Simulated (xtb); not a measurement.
# GFN1-xTB run of C4H7Al (SMILES C#[C][AlH][CH2]C)

What is the energy change on altering one bond length of C4H7Al at GFN1-xTB? 

Program for the calculation: xtb 6.7.1.

3 further runs of the same task are left out: 3 set aside as unsound or not needed.

### 1 Starting point

C4H7Al has 12 atoms, charge 0, and is taken as a singlet. As SMILES, `C#[C][AlH][CH2]C`. Geometry: optimised at GFN2-xTB. This is one conformer, not always the lowest.

Bond lengths: C1–C2 1.213 Å, C2–Al3 1.947 Å, Al3–C4 2.005 Å, C4–C5 1.541 Å, C1–H6 1.056 Å, Al3–H7 1.548 Å, C4–H8 1.102 Å, C4–H9 1.102 Å, C5–H10 1.090 Å, C5–H11 1.090 Å, C5–H12 1.091 Å. Some angles: C1–C2–Al3 177.3°, C2–Al3–C4 125.2°, Al3–C4–C5 112.2°, C2–C1–H6 179.5°, C2–Al3–H7 116.2°, C4–Al3–H7 118.5°, Al3–C4–H8 111.9°, Al3–C4–H9 111.1°, C5–C4–H8 107.7°, C5–C4–H9 108.9°.

### 2 Energy and forces at GFN1-xTB

The input, xtb.inp:

```
$chrg 0
$spin 0
$end
```

The input, struc.xyz:

```xyz
12

C     -0.99848     2.94664     1.04791
C     -0.38418     1.90103     1.05340
Al     0.63533     0.24511     1.14382
C      0.30273    -1.38122     0.01968
C     -0.03575    -1.02135    -1.44004
H     -1.53556     3.85568     1.03482
H      1.80615     0.21804     2.15539
H     -0.52562    -1.99186     0.41398
H      1.17524    -2.05442     0.02791
H      0.81427    -0.54156    -1.92470
H     -0.87353    -0.32490    -1.47969
H     -0.30350    -1.90629    -2.01848
```

Launch:

```bash
$ xtb -I xtb.inp --grad --gfn 1 --json -P 1 -- struc.xyz > run.log 2> xtb.err
```

What it wrote:

```text
* xtb version 6.7.1
[...]
          :  # basis functions                  40          :
[...]
          :  # electrons                        26          :
[...]
          :  Hamiltonian                  GFN1-xTB          :
[...]
          :  net charge                          0          :
          :  unpaired electrons                  0          :
[...]
   *** convergence criteria satisfied after 10 iterations ***
[...]
         ::                     SUMMARY                     ::
         :::::::::::::::::::::::::::::::::::::::::::::::::::::
         :: total energy             -13.415210801362 Eh    ::
         :: gradient norm              0.014796640173 Eh/a0 ::
         :: HOMO-LUMO gap              5.305362846245 eV    ::
         ::.................................................::
         :: SCC energy               -13.644488609227 Eh    ::
         :: -> electrostatic           0.005460631721 Eh    ::
         :: repulsion energy           0.232880254273 Eh    ::
         :: dispersion energy         -0.003602446409 Eh    ::
         :: halogen bond corr.         0.000000000000 Eh    ::
         :: add. restraining           0.000000000000 Eh    ::
         :: total charge               0.000000000000 e     ::
         :::::::::::::::::::::::::::::::::::::::::::::::::::::
[...]
        13        2.0000           -0.4132813             -11.2460 (HOMO)
        14                         -0.2183128              -5.9406 (LUMO)
[...]
     #   Z sym  total        # sym  WBO       # sym  WBO       # sym  WBO
 ---------------------------------------------------------------------------
     1   6 C    3.986 --     2 C    2.838     6 H    0.965     3 Al   0.157
     2   6 C    3.890 --     1 C    2.838     3 Al   0.917
     3  13 Al   3.005 --     2 C    0.917     4 C    0.883     7 H    0.826
                             1 C    0.157
     4   6 C    3.938 --     5 C    1.007     8 H    0.939     9 H    0.935
                             3 Al   0.883
     5   6 C    3.998 --     4 C    1.007    12 H    0.982    10 H    0.974
                            11 H    0.967
     6   1 H    0.992 --     1 C    0.965
     7   1 H    0.984 --     3 Al   0.826
     8   1 H    1.001 --     4 C    0.939
     9   1 H    1.001 --     4 C    0.935
    10   1 H    1.003 --     5 C    0.974
[...]
          | TOTAL ENERGY              -13.415210801362 Eh   |
          | GRADIENT NORM               0.014796640173 Eh/α |
          | HOMO-LUMO GAP               5.305362846245 eV   |
           -------------------------------------------------
[...]
```

Standard error:

```text
normal termination of xtb
```

Wall time 0.043 s (1 thread of Intel Xeon Platinum 8488C (Sapphire Rapids), shared host).

### 3 The distorted shape: energy and one-electron properties at GFN1-xTB

The input, mol.json:

```json
{"schema_name": "qcschema_molecule", "schema_version": 2, "symbols": ["C", "C", "Al", "C", "C", "H", "H", "H", "H", "H", "H", "H"], "geometry": [-1.49108651, 5.23934694, 1.99898631, -0.33024098, 3.26342096, 2.00936847, 1.59636126, 0.1341989, 2.18023183, 0.9678289, -2.93912695, 0.05592455, 0.32820952, -2.2590731, -2.7025578, -2.50603573, 6.95717224, 1.97426113, 3.80889607, 0.08304779, 4.09183343, -0.59750872, -4.09305986, 0.80103223, 2.61664707, -4.21128868, 0.07146944, 1.9345013, -1.35239384, -3.61842113, -1.65072679, -0.61397958, -2.79621263, -0.17776843, -3.93136544, -3.79564531], "molecular_charge": 0, "molecular_multiplicity": 1}
```

Launch:

```bash
$ xtb --norestart --wbo --gfn 1 --vfukui --parallel 1 -- mol.json > xtb.out 2> xtb.err
```

What it wrote:

```text
* xtb version 6.7.1
[...]
          :  # basis functions                  40          :
[...]
          :  # electrons                        26          :
[...]
          :  Hamiltonian                  GFN1-xTB          :
[...]
          :  net charge                          0          :
          :  unpaired electrons                  0          :
[...]
   *** convergence criteria satisfied after 10 iterations ***
[...]
         ::                     SUMMARY                     ::
         :::::::::::::::::::::::::::::::::::::::::::::::::::::
         :: total energy             -13.390278972520 Eh    ::
         :: gradient norm              0.102528924802 Eh/a0 ::
         :: HOMO-LUMO gap              5.339883777601 eV    ::
         ::.................................................::
         :: SCC energy               -13.604786298903 Eh    ::
         :: -> electrostatic           0.005375854903 Eh    ::
         :: repulsion energy           0.218162081429 Eh    ::
         :: dispersion energy         -0.003654755046 Eh    ::
         :: halogen bond corr.         0.000000000000 Eh    ::
         :: add. restraining           0.000000000000 Eh    ::
         :: total charge               0.000000000000 e     ::
         :::::::::::::::::::::::::::::::::::::::::::::::::::::
[...]
        13        2.0000           -0.4138469             -11.2613 (HOMO)
        14                         -0.2176098              -5.9215 (LUMO)
[...]
     #   Z sym  total        # sym  WBO       # sym  WBO       # sym  WBO
 ---------------------------------------------------------------------------
     1   6 C    3.986 --     2 C    2.839     6 H    0.965     3 Al   0.156
     2   6 C    3.891 --     1 C    2.839     3 Al   0.917
     3  13 Al   3.032 --     2 C    0.917     4 C    0.876     7 H    0.827
                             1 C    0.156
     4   6 C    3.934 --     5 C    1.011     8 H    0.940     9 H    0.933
                             3 Al   0.876
     5   6 C    3.996 --     4 C    1.011    12 H    0.986    10 H    0.977
                            11 H    0.934
     6   1 H    0.992 --     1 C    0.965
     7   1 H    0.984 --     3 Al   0.827
     8   1 H    1.002 --     4 C    0.940
     9   1 H    1.000 --     4 C    0.933
    10   1 H    1.008 --     5 C    0.977
[...]
          | TOTAL ENERGY              -13.390278972520 Eh   |
          | GRADIENT NORM               0.102528924802 Eh/α |
          | HOMO-LUMO GAP               5.339883777601 eV   |
           -------------------------------------------------
[...]
```

Standard error:

```text
normal termination of xtb
```

Wall time 0.068 s (1 thread of Intel Xeon Platinum 8488C (Sapphire Rapids), shared host).

Atomic charges (e):

```
atom  Mulliken     CM5
  C1    -0.041  -0.091
  C2    -0.151  -0.123
 Al3    +0.334  +0.177
  C4    -0.171  -0.246
  C5    -0.032  -0.156
  H6    +0.053  +0.108
  H7    -0.133  -0.051
  H8    +0.039  +0.094
  H9    +0.041  +0.097
 H10    +0.029  +0.081
 H11    +0.006  +0.034
 H12    +0.026  +0.077
```

### 4 Outcome

Level: GFN1-xTB.

```
                                                          quantity         value
                                         first shape: total energy  -13.41521 Eh
                                        first shape: dipole moment        1.19 D
                                          first shape: HOMO energy     -11.25 eV
                                          first shape: LUMO energy      -5.94 eV
                                        first shape: HOMO–LUMO gap       5.31 eV
                                    first shape: dispersion energy  -9.46 kJ/mol
                             first shape: largest force on an atom    0.373 eV/Å
                                     distorted shape: total energy  -13.39028 Eh
                                    distorted shape: dipole moment        1.24 D
                                      distorted shape: HOMO energy     -11.26 eV
                                      distorted shape: LUMO energy      -5.92 eV
                                    distorted shape: HOMO–LUMO gap       5.34 eV
                                distorted shape: dispersion energy  -9.60 kJ/mol
energy change with the C5–H11 bond stretched from 1.090 to 1.363 Å      0.678 eV
```

**Reading.** With the C5–H11 bond stretched from 1.090 to 1.363 Å the energy rises by 0.68 eV (15.6 kcal/mol). The first shape isn't relaxed at this level, so the change isn't measured from a minimum. The largest force (first shape) is 0.37 eV/Å: the shape isn't a stationary point for this species at this level. Mulliken charges (distorted shape) run from -0.17 on C4 to +0.33 on Al3.
